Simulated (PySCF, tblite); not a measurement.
# C₇H₉BSi: geometry, infrared bands and NMR shifts

What infrared bands and NMR shifts should C₇H₉BSi (`B[SiH2]c1ccc2c(c1)C2`) show?

The runs use tblite 0.8.0 and PySCF 2.14.0, with density-fitted response routines of our own; the level of theory stands in each step. All values are computed, except where a source is named. Atoms count from 0, in the outputs and in this text.

### Step 1. The starting structure

18 atoms, charge 0, multiplicity 1; geometry from: force field or distance geometry start.

Bonds of the start (Å): B0–Si1 1.95, Si1–C2 1.86, C2–C3 1.47, C3–C4 1.44, C4–C5 1.36, C5–C6 1.45, C6–C7 1.35, C6–C8 1.40, C7–C2 1.43, C8–C5 1.41, B0–H9 1.18, B0–H10 1.18, Si1–H11 1.46, Si1–H12 1.47, C3–H13 1.08, C4–H14 1.09, C7–H15 1.08, C8–H16 1.10, C8–H17 1.11.

### Step 2. Geometry optimisation with GFN2-xTB

What the job is given:

```
{"job": {"kind": "relax", "xc": "GFN2-xTB", "basis": "xTB"}, "charge": 0, "multiplicity": 1}
B     -2.580100    -1.660400     1.196300
Si    -2.279500    -0.384900    -0.245200
C     -0.487300     0.099700    -0.224900
C     -0.074600     1.205100     0.647400
C      1.285700     1.648400     0.774700
C      2.095300     0.922500    -0.044700
C      1.685800    -0.165500    -0.918900
C      0.424000    -0.631500    -1.056300
C      3.028800     0.232600    -0.838400
H     -2.985800    -2.744200     0.953400
H     -2.371000    -1.350400     2.313800
H     -2.616300    -1.014900    -1.522500
H     -3.122100     0.799700    -0.021200
H     -0.815000     1.696600     1.259000
H      1.616100     2.462800     1.411600
H      0.140700    -1.453400    -1.700900
H      3.675800    -0.459800    -0.272000
H      3.370800     0.803900    -1.722800
```

The run is started by

```console
$ OMP_NUM_THREADS=1 python probes_run.py task.json out
```

One launch serves the whole session: the jobs run in the order shown.

The log of the run:

```text
step      E/eV     max force
  0    -608.74719    4.765
  1    -609.07914    3.451
  2    -609.23172    1.416
  3    -609.31440    0.801
  4    -609.40428    0.831
  5    -609.47374    0.726
  6    -609.50762    0.404
  7    -609.52727    0.346
  8    -609.53590    0.241
  9    -609.54151    0.159
 10    -609.54519    0.138
 11    -609.54759    0.137
 12    -609.54909    0.113
 13    -609.55049    0.092
 14    -609.55155    0.072
 15    -609.55217    0.050
 16    -609.55248    0.037
 17    -609.55272    0.035
 18    -609.55294    0.031
 19    -609.55310    0.035
 20    -609.55320    0.026
 21    -609.55327    0.020
 22    -609.55333    0.019
 23    -609.55339    0.020
 24    -609.55346    0.022
 25    -609.55354    0.024
 26    -609.55365    0.025
 27    -609.55378    0.024
 28    -609.55390    0.026
 29    -609.55401    0.025
 30    -609.55411    0.021
 31    -609.55420    0.021
 32    -609.55429    0.018
 33    -609.55436    0.019
 34    -609.55443    0.019
 35    -609.55450    0.019
 36    -609.55460    0.024
 37    -609.55473    0.030
 38    -609.55486    0.031
 39    -609.55498    0.032
 40    -609.55511    0.030
 41    -609.55527    0.033
 42    -609.55548    0.037
 43    -609.55567    0.033
 44    -609.55582    0.024
 45    -609.55593    0.032
 46    -609.55604    0.039
 47    -609.55621    0.041
 48    -609.55646    0.046
 49    -609.55673    0.050
 50    -609.55698    0.042
 51    -609.55709    0.074
 52    -609.55742    0.041
 53    -609.55764    0.027
 54    -609.55793    0.023
 55    -609.55808    0.030
 56    -609.55821    0.035
 57    -609.55841    0.039
 58    -609.55866    0.042
 59    -609.55896    0.052
 60    -609.55918    0.048
 61    -609.55936    0.043
 62    -609.55950    0.072
 63    -609.55978    0.076
 64    -609.56006    0.048
 65    -609.56043    0.028
 66    -609.56052    0.031
 67    -609.56068    0.039
 68    -609.56076    0.026
 69    -609.56082    0.014
 70    -609.56085    0.014
 71    -609.56089    0.025
 72    -609.56092    0.019
 73    -609.56096    0.013
 74    -609.56100    0.015
 75    -609.56104    0.014
 76    -609.56106    0.010
```

Relaxation path: (not every step is listed)

```
step  energy from step 0 (eV)  largest force (eV/Å)
   0                   0.0000                4.7649
   1                  -0.3320                3.4506
   2                  -0.4845                1.4160
   3                  -0.5672                0.8010
   4                  -0.6571                0.8306
   5                  -0.7265                0.7263
   6                  -0.7604                0.4045
   7                  -0.7801                0.3462
   8                  -0.7887                0.2413
  14                  -0.8044                0.0720
  20                  -0.8060                0.0260
  26                  -0.8065                0.0248
  32                  -0.8071                0.0184
  38                  -0.8077                0.0314
  44                  -0.8086                0.0236
  50                  -0.8098                0.0421
  56                  -0.8110                0.0349
  62                  -0.8123                0.0723
  68                  -0.8136                0.0261
  71                  -0.8137                0.0248
  72                  -0.8137                0.0192
  73                  -0.8138                0.0131
  74                  -0.8138                0.0147
  75                  -0.8139                0.0145
  76                  -0.8139                0.0103
```

Distances of close pairs at the start and the end, largest changes first:

```
  bond  before (Å)  after (Å)  change (Å)
 C6–C8       1.403      1.490      +0.087
 C5–C8       1.406      1.488      +0.082
 C2–C3       1.467      1.388      -0.079
 C5–C6       1.455      1.381      -0.074
Si1–C2       1.857      1.903      +0.046
 C3–C4       1.436      1.410      -0.026
C8–H17       1.107      1.085      -0.022
C8–H16       1.104      1.085      -0.019
```

The end geometry stands in the next job.

### Step 3. Harmonic vibrations with GFN2-xTB

What the job is given:

```
{"job": {"kind": "ir", "xc": "GFN2-xTB", "basis": "xTB"}, "charge": 0, "multiplicity": 1}
B     -2.611486    -1.677359     1.237342
Si    -2.355895    -0.378558    -0.201294
C     -0.519707     0.121066    -0.174686
C     -0.092591     1.150214     0.652957
C      1.245791     1.585574     0.742302
C      2.080382     0.882965    -0.061157
C      1.674037    -0.149876    -0.882159
C      0.398489    -0.586125    -0.990430
C      3.118046     0.217872    -0.894873
H     -2.482863    -2.827160     1.060338
H     -2.850121    -1.340170     2.332486
H     -2.613114    -0.844516    -1.578681
H     -3.117820     0.881935    -0.105578
H     -0.830033     1.656845     1.259829
H      1.534201     2.397098     1.394588
H      0.063613    -1.388300    -1.631791
H      3.834056    -0.442068    -0.416590
H      3.516257     0.746881    -1.754262
```

The log of the run:

```text
mode    cm-1     km/mol
  1      12.8      0.62
  2      70.0      0.29
  3      95.9      0.03
  4     145.0      3.39
  5     199.7      0.05
  6     253.6      0.05
  7     318.1      0.83
  8     374.4     12.07
  9     419.3     47.05
 10     435.5      3.06
 11     476.0      2.87
 12     577.3     11.51
 13     594.3      2.09
 14     629.1     51.79
 15     670.6    165.20
 16     687.6     18.84
 17     688.8     27.60
 18     745.6     24.83
 19     767.8     16.58
 20     796.0      3.31
 21     843.6    240.60
 22     877.4      0.07
 23     895.3      0.32
 24     947.9      7.11
 25     968.4      6.96
 26     973.4      0.26
 27     977.5      0.03
 28    1052.1      5.43
 29    1089.9      7.79
 30    1103.6     25.11
 31    1153.7      3.80
 32    1189.4     36.75
 33    1248.6      3.35
 34    1340.6      0.14
 35    1362.9      6.00
 36    1427.7      3.97
 37    1444.1      1.89
 38    1651.9      1.38
 39    1764.9      0.86
 40    2146.0    446.90
 41    2167.1    242.85
 42    2639.6     75.14
 43    2667.5    108.42
 44    3005.3     34.69
 45    3013.3     79.51
 46    3055.7     86.29
 47    3057.3      9.11
 48    3069.0     56.32
```

Which atoms move in the most intense modes:

```
cm⁻¹  km/mol                                 atoms
 671   165.2  H12 25 %, H11 24 %, C2 15 %, B0 10 %
 844   240.6                    H11 48 %, H12 47 %
2146   446.9                    H11 59 %, H12 37 %
2167   242.8                    H12 60 %, H11 38 %
2640    75.1                     H10 48 %, H9 47 %
2668   108.4            H9 45 %, H10 44 %, B0 11 %
3013    79.5                    H17 54 %, H16 43 %
3056    86.3                    H14 42 %, H15 41 %
```

### Step 4. NMR shieldings: PBE0/pcSseg-1

The job, as its differences from that of step 3:

```diff
@@ -1,2 +1,2 @@
-{"job": {"kind": "ir", "xc": "GFN2-xTB", "basis": "xTB"}, "charge": 0, "multiplicity": 1}
+{"job": {"kind": "nmr", "xc": "PBE0", "basis": "pcSseg-1"}, "charge": 0, "multiplicity": 1}
 B     -2.611486    -1.677359     1.237342
```

Method: GIAO PBE0/pcSseg-1 NMR shielding, non-relativistic, gas phase.

The log of the run:

```text
coarse grid: 15896 points
cycle   1  E = -585.7371102068  dE =  1.483e+00  |g| = 3.296e-01  |ddm| = 4.291e+00
cycle   2  E = -585.7341823590  dE =  2.928e-03  |g| = 3.592e-01  |ddm| = 9.377e-01
cycle   3  E = -585.7687386796  dE = -3.456e-02  |g| = 6.115e-02  |ddm| = 5.261e-01
cycle   4  E = -585.7693562312  dE = -6.176e-04  |g| = 3.865e-02  |ddm| = 9.814e-02
cycle   5  E = -585.7697352532  dE = -3.790e-04  |g| = 1.200e-02  |ddm| = 5.067e-02
cycle   6  E = -585.7697749183  dE = -3.967e-05  |g| = 2.626e-03  |ddm| = 1.497e-02
cycle   7  E = -585.7697764837  dE = -1.565e-06  |g| = 7.151e-04  |ddm| = 3.054e-03
final grid: 149944 points
cycle   8  E = -585.8215847879  dE = -3.516e-05  |g| = 6.921e-03  |ddm| = 4.569e-02
cycle   9  E = -585.8215823893  dE =  2.399e-06  |g| = 7.619e-03  |ddm| = 1.828e-02
cycle  10  E = -585.8215981030  dE = -1.571e-05  |g| = 1.244e-03  |ddm| = 1.028e-02
cycle  11  E = -585.8215984828  dE = -3.797e-07  |g| = 3.815e-04  |ddm| = 1.570e-03
cycle  12  E = -585.8215985206  dE = -3.788e-08  |g| = 1.063e-04  |ddm| = 5.102e-04
cycle  13  E = -585.8215985236  dE = -2.942e-09  |g| = 3.007e-05  |ddm| = 1.387e-04
cycle  14  E = -585.8215985238  dE = -1.842e-10  |g| = 1.163e-05  |ddm| = 4.268e-05
converged SCF energy = -585.8215985238

GIAO shielding tensors (ppm)
atom      isotropic    diamagn.    paramagn.     s11        s22        s33       span
  0 B       -8.931     197.846    -206.778   -124.545    -54.729    152.479    277.024
  1 Si     415.883     881.941    -466.058    382.725    423.051    441.872     59.147
  2 C       54.883     260.679    -205.797    -37.391     20.746    181.293    218.684
  3 C       43.254     253.916    -210.663    -63.587     26.946    166.402    229.988
  4 C       68.443     252.909    -184.465     -9.958     36.695    178.593    188.551
  5 C       49.655     275.157    -225.502   -105.853     23.037    231.780    337.633
  6 C       53.145     265.252    -212.107    -99.011     30.920    227.525    326.536
  7 C       60.877     251.646    -190.769    -20.696     32.948    170.378    191.074
  8 C      164.834     266.695    -101.862    136.531    155.177    202.792     66.261
  9 H       21.438      29.882      -8.443      9.055     26.237     29.023     19.968
 10 H       21.432      29.911      -8.479      9.022     26.168     29.104     20.082
 11 H       26.884      29.412      -2.528     23.310     25.918     31.423      8.112
 12 H       26.852      29.426      -2.574     23.123     25.941     31.491      8.368
 13 H       24.034      33.419      -9.385     19.729     23.652     28.721      8.992
 14 H       24.179      30.342      -6.163     20.196     25.790     26.551      6.356
 15 H       24.021      32.250      -8.229     19.308     25.410     27.345      8.038
 16 H       28.260      32.515      -4.255     24.131     24.511     36.139     12.008
 17 H       28.300      31.896      -3.596     24.069     24.469     36.361     12.292
```

Run time: 2.8 min. Hardware: 1 thread of Intel Xeon at 2.50GHz, shared host; peak memory 0.92 GiB.

Shifts follow as δ = σ(reference) − σ, with reference shieldings (ppm) from runs at the same level and on the same kind of geometry: ¹H TMS 31.72, ¹³C TMS 186.9, ²⁹Si TMS 349.2, ¹¹B BF3·OEt2 100.1. The references are single molecules in the gas phase. Atoms listed in one row are averaged.

```
   atoms  σ (ppm)  δ (ppm)  δ scaled to CDCl3
      C3     43.3    143.7              138.3
      C5     49.7    137.3              132.1
      C6     53.1    133.8              128.7
      C2     54.9    132.0              127.0
      C7     60.9    126.0              121.1
      C4     68.4    118.5              113.7
      C8    164.8     22.1               19.6
 H9, H10    21.44    10.28                  –
     H15    24.02     7.70               7.36
     H13    24.03     7.68               7.35
     H14    24.18     7.54               7.21
H11, H12    26.87     4.85                  –
H16, H17    28.28     3.44               3.35
      B0     -8.9    109.0                  –
     Si1    415.9    -66.7                  –
```

The scaled column applies a straight-line fit of computed shieldings to shifts measured in CDCl3 (root-mean-square error 0.16 ppm for H, 1.9 ppm for C).

Charges from the same density, by scheme (e):

```
atoms  Mulliken    IAO  Hirshfeld  ESP fit
   B0     -0.14  -0.21       0.09     0.31
  Si1      0.49   0.59       0.25     0.18
   C2     -0.42  -0.25      -0.08    -0.06
   C3     -0.08  -0.14      -0.05    -0.08
   C4     -0.05  -0.16      -0.04    -0.33
   C5     -0.12  -0.02      -0.02     0.17
   C6     -0.10  -0.02      -0.02     0.17
   C7     -0.04  -0.15      -0.04    -0.28
   C8     -0.05  -0.26      -0.06    -0.50
```

Mayer bond orders: B0–Si1 0.96, Si1–C2 0.85, C2–C3 1.49, C3–C4 1.37, C4–C5 1.49, C5–C6 1.17, C6–C7 1.51, C6–C8 0.99, C7–C2 1.34, C8–C5 1.00.

Ring of atoms C2, C3, C4, C5, C6, C7: NICS(0) -7.8, NICS(1) -11.5, NICS(1)zz -26.7 ppm (means of both faces).

Ring of atoms C5, C6, C8: NICS(0) -20.5, NICS(1) -7.1, NICS(1)zz -13.6 ppm (means of both faces).

In rings of three or four atoms NICS is ruled by the nearby σ bonds, so it says little on aromaticity.

### Step 5. Results

| quantity | value |
| --- | --- |
| strongest single infrared mode (GFN2-xTB) | 2146 cm⁻¹, 447 km/mol |
| zero-point energy (GFN2-xTB) | 80.2 kcal/mol |
| ¹³C shifts against TMS (PBE0/pcSseg-1) | 143.7, 137.3, 133.8, 132.0, 126.0, 118.5, 22.1 ppm |
| ¹H shifts against TMS (PBE0/pcSseg-1, means over atoms taken as alike) | 10.28, 7.70, 7.68, 7.54, 4.85, 3.44 ppm |
| ¹¹B shifts against BF3·OEt2 (PBE0/pcSseg-1) | 109.0 ppm |
| ²⁹Si shifts against TMS (PBE0/pcSseg-1) | -66.7 ppm |

**Reading.** Relaxing lowered the energy by 0.814 eV in 76 steps; the close pair that moved most is C6–C8, from 1.403 to 1.490 Å. No mode is imaginary among the 48: a minimum at this level. The strongest single mode, at 2146 cm⁻¹, moves mainly H11 and H12. Unscaled tight-binding wavenumbers are off by several per cent, some by more. Its intensities can rank the bands wrongly. NICS(1)zz of -27 ppm above the planar ring from C2 marks a diatropic (aromatic) ring current.
